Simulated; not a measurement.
# C7H5F3O: geometry at several levels, part 2 of 2

Wanted for C7H5F3O: geometry at several levels.

Gaussian bases.

## 4. Relaxation, HF/6-31G*

input.yaml

```yaml
crystal:
  periodic: [false, false, false]
  atoms:
    - { symbol: O, position_ang: [-2.73771453, -0.475585, -0.9570198] }
    - { symbol: C, position_ang: [-2.14875698, 0.53516549, -0.16770149] }
    - { symbol: C, position_ang: [-0.63686998, 0.427011, -0.06526814] }
    - { symbol: C, position_ang: [0.23309567, 1.47397437, -0.4215847] }
    - { symbol: F, position_ang: [-0.29927158, 2.63265068, -0.85926592] }
    - { symbol: C, position_ang: [1.62563598, 1.36083449, -0.33583192] }
    - { symbol: C, position_ang: [2.18758591, 0.15951596, 0.12068968] }
    - { symbol: C, position_ang: [1.35413388, -0.90318915, 0.48299395] }
    - { symbol: F, position_ang: [1.8664999, -2.06256602, 0.92295857] }
    - { symbol: C, position_ang: [-0.03916936, -0.75736972, 0.38990984] }
    - { symbol: F, position_ang: [-0.82995607, -1.79418013, 0.74714984] }
    - { symbol: H, position_ang: [-2.56787601, -1.32513067, -0.50875862] }
    - { symbol: H, position_ang: [-2.39956581, 1.50489237, -0.63954643] }
    - { symbol: H, position_ang: [-2.57070072, 0.56513266, 0.86883204] }
    - { symbol: H, position_ang: [2.25425156, 2.21311514, -0.62944755] }
    - { symbol: H, position_ang: [3.27629812, 0.02757853, 0.20009064] }
basis:
  gaussian: { orbitals: "6-31G*" }
hamiltonian:
  xc: hf
relax:
  f_tol: 0.004
  max_steps: 150
```

Started as:

```console
dft run input.yaml --threads 4 --pin off --max-ram 10240MiB --backend cpu --events-out ev --progress --plain --runs-dir out
```

Output, cut to the lines that bear on the results:

```text
Warning: RAYON_NUM_THREADS=4 ignored (pool sized by the plan → 4); use --threads N
[...]
Functional definition: HF
[...]
1875 factors; integrals over basis functions are off by at most 4.2e-4 eV
[...]
mean field -17445.80281927 eV, -641.1214284184 hartree, gradient 1.1e-5 eV, S^2 0.000000; 0 other end points of the search recorded, 0 dependent functions left out
[...]
reference -17445.80281927 eV, -641.1214284184 hartree; 41, 41 occupied and 134, 134 virtual orbitals, 1875 factors
relax step   1: F+E_penalty+E_count = -17445.80281927 eV  Δ(F+E_penalty+E_count) = +0.000e0 eV  max|allowed force component| = 1.317e0 eV/Å  Δτ_max = 0.0000 Å  (40 SCF iters, accepted)
[...]
relax step   4: F+E_penalty+E_count = -17446.02206725 eV  Δ(F+E_penalty+E_count) = -8.108e-4 eV  max|allowed force component| = 2.083e-2 eV/Å  Δτ_max = 0.0124 Å  (38 SCF iters, accepted)
[...]
Atom 6 at     2.169202     0.160332     0.115320 Å, force     0.000148     0.000061     0.000225 eV/Å
Atom 7 at     1.342711    -0.872819     0.495510 Å, force     0.000380    -0.000179     0.000439 eV/Å
Atom 8 at     1.847823    -2.010802     0.947961 Å, force    -0.000189    -0.000005    -0.000076 eV/Å
Atom 9 at    -0.023088    -0.729921     0.409054 Å, force    -0.000536     0.000267    -0.000666 eV/Å
Atom 10 at    -0.799573    -1.742688     0.785468 Å, force     0.000049    -0.000126     0.000291 eV/Å
Atom 11 at    -2.610109    -1.280292    -0.609423 Å, force     0.000036    -0.000399     0.000030 eV/Å
Atom 12 at    -2.398002     1.498258    -0.535609 Å, force     0.001008     0.001545    -0.000950 eV/Å
Atom 13 at    -2.551858     0.451971     0.856622 Å, force     0.000326    -0.000133     0.001579 eV/Å
Atom 14 at     2.224271     2.163698    -0.658000 Å, force    -0.000029     0.000026    -0.000147 eV/Å
Atom 15 at     3.232591     0.034468     0.188068 Å, force     0.000112    -0.000032    -0.000222 eV/Å
Dipole moment:     0.330537     0.183648     0.220740 e Å
```

Run time: 46 s. Hardware: 4 threads of Arm Neoverse V1, shared host; peak memory 0.61 GiB.

Step by step:

| step | energy from step 1 (eV) | largest force component (eV/Å) |
| --- | --- | --- |
| 1 | 0.0000 | 1.3167 |
| 2 | -0.2063 | 0.3195 |
| 3 | -0.2184 | 0.0694 |
| 4 | -0.2192 | 0.0208 |
| 5 | -0.2199 | 0.0298 |
| 6 | -0.2197 | 0.0780 |
| 7 | -0.2201 | 0.0060 |
| 8 | -0.2202 | 0.0080 |
| 9 | -0.2204 | 0.0101 |
| 10 | -0.2204 | 0.0205 |
| 11 | -0.2204 | 0.0158 |
| 12 | -0.2204 | 0.0021 |

Step 1 is the start. Steps 6, 10, 11 were tried and not accepted.

Before: Bond lengths (14 of 16 bonds, heavy atoms first): O1–C2 1.411 Å, C2–C3 1.519 Å, C3–C4 1.407 Å, C4–F5 1.348 Å, C4–C6 1.400 Å, C6–C7 1.403 Å, C7–C8 1.398 Å, C8–F9 1.342 Å, C3–C10 1.403 Å, C8–C10 1.404 Å, C10–F11 1.352 Å, O1–H12 0.975 Å, C2–H13 1.107 Å, C2–H14 1.120 Å. Angles (14 of 25 angles, heavy atoms first): O1–C2–C3 113.7°, C2–C3–C4 123.0°, C2–C3–C10 120.4°, C4–C3–C10 116.6°, C3–C4–F5 118.5°, C3–C4–C6 122.6°, F5–C4–C6 118.8°, C4–C6–C7 119.2°, C6–C7–C8 119.8°, C7–C8–F9 120.9°, C7–C8–C10 119.7°, F9–C8–C10 119.4°, C3–C10–C8 122.1°, C3–C10–F11 119.0°.

After: Bond lengths (14 of 16 bonds, heavy atoms first): O1–C2 1.398 Å, C2–C3 1.517 Å, C3–C4 1.383 Å, C4–F5 1.330 Å, C4–C6 1.379 Å, C6–C7 1.384 Å, C7–C8 1.377 Å, C8–F9 1.325 Å, C3–C10 1.382 Å, C8–C10 1.376 Å, C10–F11 1.331 Å, O1–H12 0.947 Å, C2–H13 1.077 Å, C2–H14 1.086 Å. Angles (14 of 25 angles, heavy atoms first): O1–C2–C3 112.8°, C2–C3–C4 123.5°, C2–C3–C10 120.4°, C4–C3–C10 116.1°, C3–C4–F5 118.7°, C3–C4–C6 123.0°, F5–C4–C6 118.3°, C4–C6–C7 119.1°, C6–C7–C8 119.3°, C7–C8–F9 120.7°, C7–C8–C10 120.0°, F9–C8–C10 119.3°, C3–C10–C8 122.4°, C3–C10–F11 118.7°.

## 5. Relaxation, LDA/def2-SVP

Edit input.yaml of step 4 so:

```diff
@@ -20,5 +20,5 @@
 basis:
-  gaussian: { orbitals: "6-31G*" }
+  gaussian: { orbitals: def2-SVP }
 hamiltonian:
-  xc: hf
+  xc: lda
 relax:
```

Started as:

```console
dft run input.yaml --threads 4 --pin off --max-ram 10240MiB --backend cpu --events-out ev --progress --plain --runs-dir out
```

Output, cut to the lines that bear on the results:

```text
Warning: RAYON_NUM_THREADS=4 ignored (pool sized by the plan → 4); use --threads N
[...]
Functional definition: SPW92
[...]
1983 factors; their error is unknown
[...]
mean field -17391.40911303 eV, -639.1224965832 hartree, gradient 2.7e-5 eV, S^2 0.000000; 0 other end points of the search recorded, 0 dependent functions left out
[...]
reference -17391.40914327 eV, -639.1224976946 hartree; 41, 41 occupied and 138, 138 virtual orbitals, 1983 factors
relax step   1: F+E_penalty+E_count = -17391.40911303 eV  Δ(F+E_penalty+E_count) = +0.000e0 eV  max|allowed force component| = 7.856e-1 eV/Å  Δτ_max = 0.0000 Å  (32 SCF iters, accepted)
[...]
relax step   3: F+E_penalty+E_count = -17391.47627871 eV  Δ(F+E_penalty+E_count) = -9.350e-3 eV  max|allowed force component| = 5.351e-2 eV/Å  Δτ_max = 0.0400 Å  (32 SCF iters, accepted)
[...]
Atom 6 at     2.159287     0.156823     0.122685 Å, force     0.000034    -0.000681    -0.000423 eV/Å
Atom 7 at     1.330900    -0.907448     0.451808 Å, force     0.001220     0.001500    -0.000315 eV/Å
Atom 8 at     1.825567    -2.061401     0.865052 Å, force    -0.000458    -0.000242     0.000343 eV/Å
Atom 9 at    -0.051464    -0.756900     0.351250 Å, force    -0.002705    -0.000499     0.000540 eV/Å
Atom 10 at    -0.837746    -1.786094     0.676858 Å, force     0.000776     0.000349    -0.000370 eV/Å
Atom 11 at    -2.473664    -1.344892    -0.385319 Å, force    -0.001098     0.000517    -0.001318 eV/Å
Atom 12 at    -2.369275     1.469992    -0.742211 Å, force    -0.000241     0.000525    -0.000712 eV/Å
Atom 13 at    -2.545034     0.676663     0.845896 Å, force     0.000466    -0.000012    -0.000026 eV/Å
Atom 14 at     2.236946     2.221226    -0.582357 Å, force    -0.000077     0.000212     0.000191 eV/Å
Atom 15 at     3.249713     0.019261     0.209804 Å, force     0.000041    -0.000129    -0.000353 eV/Å
Dipole moment:     0.307028     0.124597     0.190830 e Å
```

It took 21 s on 4 threads of Arm Neoverse V1, shared host; peak memory 0.27 GiB.

Step by step:

| step | E - E(step 1) (eV) | largest force component (eV/Å) |
| --- | --- | --- |
| 1 | 0.0000 | 0.7856 |
| 2 | -0.0578 | 0.3318 |
| 3 | -0.0672 | 0.0535 |
| 4 | -0.0679 | 0.0290 |
| 5 | -0.0687 | 0.0481 |
| 6 | -0.0691 | 0.0424 |
| 7 | -0.0693 | 0.0128 |
| 8 | -0.0693 | 0.0081 |
| 9 | -0.0693 | 0.0027 |

Step 1 is the start.

Before: Bond lengths (14 of 16 bonds, heavy atoms first): O1–C2 1.411 Å, C2–C3 1.519 Å, C3–C4 1.407 Å, C4–F5 1.348 Å, C4–C6 1.400 Å, C6–C7 1.403 Å, C7–C8 1.398 Å, C8–F9 1.342 Å, C3–C10 1.403 Å, C8–C10 1.404 Å, C10–F11 1.352 Å, O1–H12 0.975 Å, C2–H13 1.107 Å, C2–H14 1.120 Å. Angles (14 of 25 angles, heavy atoms first): O1–C2–C3 113.7°, C2–C3–C4 123.0°, C2–C3–C10 120.4°, C4–C3–C10 116.6°, C3–C4–F5 118.5°, C3–C4–C6 122.6°, F5–C4–C6 118.8°, C4–C6–C7 119.2°, C6–C7–C8 119.8°, C7–C8–F9 120.9°, C7–C8–C10 119.7°, F9–C8–C10 119.4°, C3–C10–C8 122.1°, C3–C10–F11 119.0°.

After: Bond lengths (14 of 16 bonds, heavy atoms first): O1–C2 1.390 Å, C2–C3 1.500 Å, C3–C4 1.396 Å, C4–F5 1.328 Å, C4–C6 1.389 Å, C6–C7 1.393 Å, C7–C8 1.388 Å, C8–F9 1.322 Å, C3–C10 1.390 Å, C8–C10 1.394 Å, C10–F11 1.335 Å, O1–H12 0.978 Å, C2–H13 1.112 Å, C2–H14 1.125 Å. Angles (14 of 25 angles, heavy atoms first): O1–C2–C3 113.6°, C2–C3–C4 122.9°, C2–C3–C10 120.2°, C4–C3–C10 116.9°, C3–C4–F5 118.3°, C3–C4–C6 122.3°, F5–C4–C6 119.4°, C4–C6–C7 119.3°, C6–C7–C8 119.9°, C7–C8–F9 121.3°, C7–C8–C10 119.5°, F9–C8–C10 119.2°, C3–C10–C8 122.2°, C3–C10–F11 119.0°.

## 6. Relaxation, PBE-D4/def2-SVP

Edit input.yaml of step 5 so:

```diff
@@ -22,3 +22,4 @@
 hamiltonian:
-  xc: lda
+  xc: pbe
+  dispersion: d4
 relax:
```

Started as:

```console
dft run input.yaml --threads 4 --pin off --max-ram 10240MiB --backend cpu --events-out ev --progress --plain --runs-dir out
```

Output, cut to the lines that bear on the results:

```text
Warning: RAYON_NUM_THREADS=4 ignored (pool sized by the plan → 4); use --threads N
[...]
Functional definition: PBE
[...]
1983 factors; their error is unknown
[...]
mean field -17505.31467586 eV, -643.3084488092 hartree, gradient 2.9e-5 eV, S^2 0.000000; 0 other end points of the search recorded, 0 dependent functions left out
[...]
reference -17505.31470807 eV, -643.3084499930 hartree; 41, 41 occupied and 138, 138 virtual orbitals, 1983 factors
relax step   1: F+E_penalty+E_count = -17505.76952041 eV  Δ(F+E_penalty+E_count) = +0.000e0 eV  max|allowed force component| = 2.849e-2 eV/Å  Δτ_max = 0.0000 Å  (32 SCF iters, accepted)
[...]
relax step   5: F+E_penalty+E_count = -17505.77003255 eV  Δ(F+E_penalty+E_count) = -4.764e-5 eV  max|allowed force component| = 9.897e-3 eV/Å  Δτ_max = 0.0090 Å  (33 SCF iters, accepted)
[...]
Atom 6 at     2.186115     0.157784     0.118045 Å, force    -0.000465     0.000095    -0.003287 eV/Å
Atom 7 at     1.352774    -0.899982     0.494246 Å, force    -0.000850     0.001940     0.001227 eV/Å
Atom 8 at     1.863685    -2.056464     0.941874 Å, force     0.000319     0.000324    -0.000858 eV/Å
Atom 9 at    -0.040145    -0.750929     0.405027 Å, force    -0.000337    -0.001488    -0.000486 eV/Å
Atom 10 at    -0.833809    -1.783525     0.768864 Å, force     0.000158     0.000798     0.000418 eV/Å
Atom 11 at    -2.551662    -1.315624    -0.561868 Å, force    -0.001086     0.003473    -0.002095 eV/Å
Atom 12 at    -2.407527     1.517315    -0.593258 Å, force     0.000543    -0.000975     0.000433 eV/Å
Atom 13 at    -2.573870     0.518967     0.878861 Å, force     0.000688    -0.000234    -0.000894 eV/Å
Atom 14 at     2.254194     2.202957    -0.651726 Å, force    -0.000630    -0.000913    -0.000623 eV/Å
Atom 15 at     3.274790     0.025375     0.192640 Å, force    -0.000997    -0.000148     0.001651 eV/Å
Dipole moment:     0.269896     0.103569     0.181061 e Å
```

Wall time 24 s (4 threads of Arm Neoverse V1, shared host); peak memory 0.28 GiB.

The steps of the relaxation:

```
step  energy from step 1 (eV)  largest force component (eV/Å)
   1                   0.0000                          0.0285
   2                  -0.0002                          0.0187
   3                  -0.0004                          0.0161
   4                  -0.0005                          0.0220
   5                  -0.0005                          0.0099
   6                  -0.0005                          0.0035
```

Step 1 is the start.

Before: Bond lengths (14 of 16 bonds, heavy atoms first): O1–C2 1.411 Å, C2–C3 1.519 Å, C3–C4 1.407 Å, C4–F5 1.348 Å, C4–C6 1.400 Å, C6–C7 1.403 Å, C7–C8 1.398 Å, C8–F9 1.342 Å, C3–C10 1.403 Å, C8–C10 1.404 Å, C10–F11 1.352 Å, O1–H12 0.975 Å, C2–H13 1.107 Å, C2–H14 1.120 Å. Angles (14 of 25 angles, heavy atoms first): O1–C2–C3 113.7°, C2–C3–C4 123.0°, C2–C3–C10 120.4°, C4–C3–C10 116.6°, C3–C4–F5 118.5°, C3–C4–C6 122.6°, F5–C4–C6 118.8°, C4–C6–C7 119.2°, C6–C7–C8 119.8°, C7–C8–F9 120.9°, C7–C8–C10 119.7°, F9–C8–C10 119.4°, C3–C10–C8 122.1°, C3–C10–F11 119.0°.

After: Bond lengths (14 of 16 bonds, heavy atoms first): O1–C2 1.413 Å, C2–C3 1.518 Å, C3–C4 1.407 Å, C4–F5 1.348 Å, C4–C6 1.400 Å, C6–C7 1.402 Å, C7–C8 1.398 Å, C8–F9 1.341 Å, C3–C10 1.402 Å, C8–C10 1.404 Å, C10–F11 1.352 Å, O1–H12 0.976 Å, C2–H13 1.107 Å, C2–H14 1.119 Å. Angles (14 of 25 angles, heavy atoms first): O1–C2–C3 113.5°, C2–C3–C4 123.2°, C2–C3–C10 120.2°, C4–C3–C10 116.6°, C3–C4–F5 118.6°, C3–C4–C6 122.6°, F5–C4–C6 118.9°, C4–C6–C7 119.2°, C6–C7–C8 119.8°, C7–C8–F9 121.0°, C7–C8–C10 119.6°, F9–C8–C10 119.4°, C3–C10–C8 122.2°, C3–C10–F11 118.8°.

## 7. The levels compared

| level | O1–C2 (Å) | C2–C3 (Å) | C3–C4 (Å) | rotational constants (MHz) | dipole (D) | CPU time |
| --- | --- | --- | --- | --- | --- | --- |
| HF/STO-3G | 1.4343 | 1.5379 | 1.3969 | 1366.9, 1068.6, 615.61 | 1.85 | 46 s |
| HF/6-31G* | 1.3979 | 1.5169 | 1.3834 | 1427.7, 1076.9, 635.32 | 2.10 | 2.9 min |
| LDA/def2-SVP | 1.3896 | 1.4995 | 1.3961 | 1396, 1096.2, 630.14 | 1.84 | 78 s |
| PBE-D4/def2-SVP | 1.4128 | 1.5183 | 1.4069 | 1384.7, 1054.1, 618.4 | 1.64 | 91 s |

Constants are for the commonest isotopes at the equilibrium geometry; times are CPU times of the relaxations.

## 8. What came out

What follows sums up all 2 parts.

| quantity | value |
| --- | --- |
| O1–C2 at PBE-D4/def2-SVP | 1.413 Å |
| C2–C3 at PBE-D4/def2-SVP | 1.518 Å |
| C3–C4 at PBE-D4/def2-SVP | 1.407 Å |

The O–C distance spreads over 0.045 Å, from LDA/def2-SVP (shortest) to HF/STO-3G.
